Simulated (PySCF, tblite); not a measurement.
# C7H13BOSi: geometry, infrared bands and NMR shifts

Wanted: the infrared bands and NMR shifts of C7H13BOSi (`COC1=CC=C(C)[SiH2]BC1`), by calculation.

Computed with tblite 0.8.0 and PySCF 2.14.0, with density-fitted response routines of our own, on a single molecule in the gas phase. Atoms count from 0, in the outputs and in this text.

### Step 1. The molecule as given

23 atoms, charge 0, multiplicity 1; geometry from: force field or distance geometry start.

Bonds of the start (Å): C0–O1 1.41, O1–C2 1.39, C2–C3 1.32, C3–C4 1.44, C4–C5 1.30, C5–C6 1.49, C5–Si7 1.82, Si7–B8 1.94, B8–C9 1.58, C9–C2 1.49, C0–H10 1.10, C0–H11 1.10, C0–H12 1.13, C3–H13 1.10, C4–H14 1.11, C6–H15 1.10, C6–H16 1.11, C6–H17 1.12, Si7–H18 1.47, Si7–H19 1.47, B8–H20 1.18, C9–H21 1.12, C9–H22 1.11.

### Step 2. Geometry optimisation with GFN2-xTB

Job settings and geometry (Å):

```
{"job": {"kind": "relax", "xc": "GFN2-xTB", "basis": "xTB"}, "charge": 0, "multiplicity": 1}
C      3.679100     0.270200    -0.541300
O      2.465700    -0.118000    -1.139400
C      1.239000    -0.198100    -0.483200
C      0.598800     0.950000    -0.426200
C     -0.670000     1.297900     0.152600
C     -1.753400     0.618100     0.377500
C     -2.856800     1.407200     0.985800
Si    -2.169400    -1.131200     0.109400
B     -0.550400    -2.017100    -0.498400
C      0.884600    -1.566400    -0.008700
H      4.489400     0.233100    -1.287100
H      3.633000     1.220500     0.011100
H      3.946000    -0.520900     0.219500
H      1.161700     1.771200    -0.884700
H     -0.761700     2.365700     0.442800
H     -3.815700     1.167900     0.494900
H     -2.671100     2.489300     0.811200
H     -2.908900     1.254200     2.091500
H     -2.604400    -1.797500     1.344800
H     -3.234700    -1.214900    -0.904400
H     -0.615900    -2.590100    -1.532900
H      0.898500    -1.577600     1.106200
H      1.611700    -2.286200    -0.430900
```

Launch:

```sh
> OMP_NUM_THREADS=1 python probes_run.py task.json out
```

One launch serves the whole session: the jobs run in the order shown.

What it wrote:

```text
step      E/eV     max force
  0    -776.51245    2.647
  1    -776.76811    1.612
  2    -776.89201    0.708
  3    -776.96130    0.537
  4    -777.04769    0.499
  5    -777.08348    0.403
  6    -777.11727    0.290
  7    -777.13650    0.314
  8    -777.15366    0.280
  9    -777.16694    0.300
 10    -777.17728    0.237
 11    -777.18403    0.194
 12    -777.18926    0.176
 13    -777.19374    0.140
 14    -777.19778    0.139
 15    -777.20180    0.163
 16    -777.20666    0.205
 17    -777.21247    0.199
 18    -777.21850    0.181
 19    -777.22393    0.149
 20    -777.22869    0.179
 21    -777.23302    0.195
 22    -777.23691    0.138
 23    -777.24009    0.114
 24    -777.24261    0.105
 25    -777.24485    0.107
 26    -777.24712    0.087
 27    -777.24945    0.100
 28    -777.25182    0.103
 29    -777.25436    0.106
 30    -777.25749    0.123
 31    -777.26182    0.153
 32    -777.26758    0.182
 33    -777.27405    0.155
 34    -777.27991    0.168
 35    -777.28503    0.196
 36    -777.29094    0.192
 37    -777.29914    0.178
 38    -777.30898    0.211
 39    -777.31803    0.200
 40    -777.32474    0.149
 41    -777.32709    0.222
 42    -777.33284    0.176
 43    -777.33666    0.113
 44    -777.34208    0.123
 45    -777.34535    0.131
 46    -777.34926    0.133
 47    -777.35347    0.129
 48    -777.35771    0.135
 49    -777.36119    0.132
 50    -777.36619    0.171
 51    -777.37265    0.189
 52    -777.37896    0.151
 53    -777.38272    0.094
 54    -777.38483    0.088
 55    -777.38670    0.082
 56    -777.38863    0.103
 57    -777.39036    0.098
 58    -777.39179    0.085
 59    -777.39311    0.095
 60    -777.39449    0.085
 61    -777.39581    0.085
 62    -777.39689    0.067
 63    -777.39777    0.069
 64    -777.39875    0.076
 65    -777.39997    0.072
 66    -777.40143    0.084
 67    -777.40315    0.118
 68    -777.40516    0.132
 69    -777.40729    0.121
 70    -777.40912    0.097
 71    -777.41050    0.083
 72    -777.41166    0.075
 73    -777.41277    0.072
 74    -777.41386    0.074
 75    -777.41486    0.064
 76    -777.41573    0.070
 77    -777.41647    0.069
 78    -777.41706    0.062
 79    -777.41754    0.043
 80    -777.41802    0.055
 81    -777.41871    0.071
 82    -777.41964    0.070
 83    -777.42059    0.061
 84    -777.42152    0.081
 85    -777.42231    0.081
 86    -777.42300    0.059
 87    -777.42356    0.051
 88    -777.42405    0.058
 89    -777.42450    0.051
 90    -777.42493    0.051
 91    -777.42532    0.040
 92    -777.42562    0.040
 93    -777.42587    0.040
 94    -777.42611    0.032
 95    -777.42634    0.034
 96    -777.42654    0.027
 97    -777.42671    0.031
 98    -777.42686    0.023
 99    -777.42699    0.025
100    -777.42711    0.019
101    -777.42720    0.023
102    -777.42729    0.023
103    -777.42738    0.021
104    -777.42745    0.018
105    -777.42750    0.018
106    -777.42757    0.017
107    -777.42766    0.026
108    -777.42780    0.032
109    -777.42799    0.032
110    -777.42820    0.034
111    -777.42845    0.035
112    -777.42879    0.040
113    -777.42929    0.050
114    -777.42991    0.058
115    -777.43048    0.041
116    -777.43089    0.039
117    -777.43118    0.036
118    -777.43143    0.043
119    -777.43159    0.045
120    -777.43187    0.038
121    -777.43211    0.031
122    -777.43241    0.038
123    -777.43274    0.056
124    -777.43325    0.069
125    -777.43392    0.070
126    -777.43481    0.066
127    -777.43563    0.127
128    -777.43637    0.095
129    -777.43786    0.125
130    -777.43958    0.137
131    -777.44141    0.097
132    -777.44203    0.329
133    -777.44675    0.113
134    -777.44985    0.126
135    -777.44725    0.547
136    -777.45602    0.161
137    -777.45921    0.135
138    -777.46336    0.502
139    -777.47044    0.122
140    -777.47535    0.116
141    -777.48300    0.482
142    -777.49111    0.129
143    -777.49795    0.103
144    -777.49909    0.522
145    -777.50770    0.110
146    -777.50966    0.086
147    -777.51049    0.159
148    -777.51193    0.086
149    -777.51287    0.068
150    -777.51457    0.064
151    -777.51542    0.081
152    -777.51640    0.077
153    -777.51736    0.090
154    -777.51882    0.084
155    -777.51972    0.066
156    -777.52039    0.047
157    -777.52087    0.048
158    -777.52129    0.043
159    -777.52180    0.046
160    -777.52234    0.049
161    -777.52279    0.048
162    -777.52319    0.042
163    -777.52362    0.043
164    -777.52408    0.044
165    -777.52448    0.030
166    -777.52475    0.031
167    -777.52494    0.026
168    -777.52510    0.029
169    -777.52526    0.031
170    -777.52543    0.025
171    -777.52557    0.029
172    -777.52568    0.024
173    -777.52577    0.024
174    -777.52586    0.026
175    -777.52600    0.027
176    -777.52621    0.034
177    -777.52646    0.038
178    -777.52670    0.033
179    -777.52691    0.029
180    -777.52713    0.030
181    -777.52733    0.033
182    -777.52748    0.023
183    -777.52756    0.019
184    -777.52761    0.014
185    -777.52766    0.017
186    -777.52773    0.013
187    -777.52780    0.021
188    -777.52788    0.020
189    -777.52797    0.018
190    -777.52806    0.020
191    -777.52813    0.018
192    -777.52820    0.017
193    -777.52825    0.012
194    -777.52829    0.010
195    -777.52832    0.013
196    -777.52835    0.013
197    -777.52837    0.009
```

It took 3.3 s on 1 thread of AMD EPYC 7R43, shared host; peak memory 0.18 GiB.

Relaxation path: (not every step is listed)

```
step  energy from step 0 (eV)  largest force (eV/Å)
   0                   0.0000                2.6470
   1                  -0.2557                1.6116
   2                  -0.3796                0.7075
   3                  -0.4489                0.5371
   4                  -0.5352                0.4987
   5                  -0.5710                0.4032
   6                  -0.6048                0.2899
   7                  -0.6241                0.3135
   8                  -0.6412                0.2802
  26                  -0.7347                0.0869
  44                  -0.8296                0.1226
  62                  -0.8844                0.0671
  80                  -0.9056                0.0552
  98                  -0.9144                0.0226
 116                  -0.9184                0.0392
 134                  -0.9374                0.1258
 152                  -1.0040                0.0767
 170                  -1.0130                0.0255
 188                  -1.0154                0.0200
 192                  -1.0158                0.0172
 193                  -1.0158                0.0119
 194                  -1.0158                0.0103
 195                  -1.0159                0.0127
 196                  -1.0159                0.0126
 197                  -1.0159                0.0093
```

Distances of close pairs at the start and the end, largest changes first:

| bond | before (Å) | after (Å) | change (Å) |
| --- | --- | --- | --- |
| C5–Si7 | 1.818 | 1.898 | +0.080 |
| C2–C3 | 1.316 | 1.356 | +0.040 |
| C4–C5 | 1.299 | 1.338 | +0.039 |
| C0–H12 | 1.130 | 1.094 | -0.035 |
| C6–H17 | 1.117 | 1.090 | -0.028 |
| C9–H21 | 1.115 | 1.088 | -0.027 |
| C6–H16 | 1.112 | 1.089 | -0.022 |
| C9–H22 | 1.107 | 1.085 | -0.022 |

The final coordinates are the input of the step that follows.

### Step 3. Harmonic vibrations with GFN2-xTB

Job settings and geometry (Å):

```
{"job": {"kind": "ir", "xc": "GFN2-xTB", "basis": "xTB"}, "charge": 0, "multiplicity": 1}
C      3.424596    -0.632040    -0.941150
O      2.380298     0.288462    -1.137405
C      1.266683     0.252243    -0.336493
C      0.391151     1.266414    -0.542790
C     -0.851959     1.547273     0.139359
C     -1.841114     0.690062     0.415974
C     -3.057666     1.138183     1.161541
Si    -1.761671    -1.100026    -0.209865
B      0.137485    -1.496145    -0.378325
C      1.068745    -0.826464     0.691869
H      4.158275    -0.403429    -1.713447
H      3.896442    -0.513219     0.040194
H      3.086031    -1.665123    -1.064367
H      0.719332     2.030538    -1.239276
H     -0.978459     2.600822     0.383866
H     -3.952300     0.916881     0.581869
H     -3.031742     2.205004     1.380784
H     -3.136809     0.591084     2.100531
H     -2.522663    -1.890871     0.780422
H     -2.608950    -1.123414    -1.420967
H      0.623136    -2.138156    -1.234487
H      0.582455    -0.414375     1.574013
H      2.003951    -1.296720     0.978228
```

What it wrote:

```text
mode    cm-1     km/mol
  1      77.7      2.27
  2      84.7      0.55
  3     108.7      1.57
  4     131.4      1.52
  5     172.4     17.08
  6     181.7      0.97
  7     236.4      2.14
  8     246.1      0.46
  9     281.2      2.99
 10     291.8      0.24
 11     323.5      3.62
 12     345.9     10.84
 13     396.0      2.02
 14     450.3     37.98
 15     484.8     16.11
 16     512.5     11.23
 17     595.8     16.36
 18     605.9     33.13
 19     638.4     51.91
 20     671.7      3.66
 21     688.8     21.10
 22     710.8     96.76
 23     793.0     35.78
 24     815.2    232.19
 25     829.4     37.36
 26     850.4     13.54
 27     868.1      9.42
 28     976.7     19.95
 29     988.7      1.19
 30    1020.5      1.95
 31    1042.3      4.90
 32    1067.1     26.65
 33    1112.5     52.90
 34    1119.8      6.88
 35    1126.9     32.86
 36    1152.6     31.38
 37    1160.8      8.21
 38    1173.0     37.71
 39    1222.3    266.47
 40    1305.0     20.41
 41    1328.2     23.49
 42    1400.6      2.56
 43    1403.2      2.27
 44    1466.4     15.29
 45    1478.2      5.65
 46    1478.6      5.65
 47    1488.7      3.20
 48    1494.6      0.64
 49    1597.0     68.90
 50    1647.5      6.50
 51    2127.0    503.62
 52    2144.3    253.00
 53    2601.6    147.18
 54    2925.8     44.49
 55    2948.3     32.04
 56    2966.2     67.12
 57    2997.7     26.56
 58    3002.0     21.01
 59    3005.2     54.59
 60    3017.7     30.57
 61    3020.6     19.30
 62    3038.1     31.25
 63    3040.8     31.28
```

Wall time 2 s (1 thread of AMD EPYC 7R43, shared host); peak memory 0.18 GiB.

The strongest bands and the atoms that carry them (share of the mass-weighted mode):

```csv
cm⁻¹,km/mol,atoms
711,96.8,"Si7 20 %, H18 17 %, H19 17 %"
815,232.2,"H19 46 %, H18 46 %"
1222,266.5,"C2 33 %, O1 23 %, H21 10 %"
1597,68.9,"C3 49 %, C2 43 %"
2127,503.6,"H18 48 %, H19 48 %"
2144,253.0,"H19 49 %, H18 49 %"
2602,147.2,H20 92 %
2966,67.1,H14 92 %
```

[end of part 1 of 2]
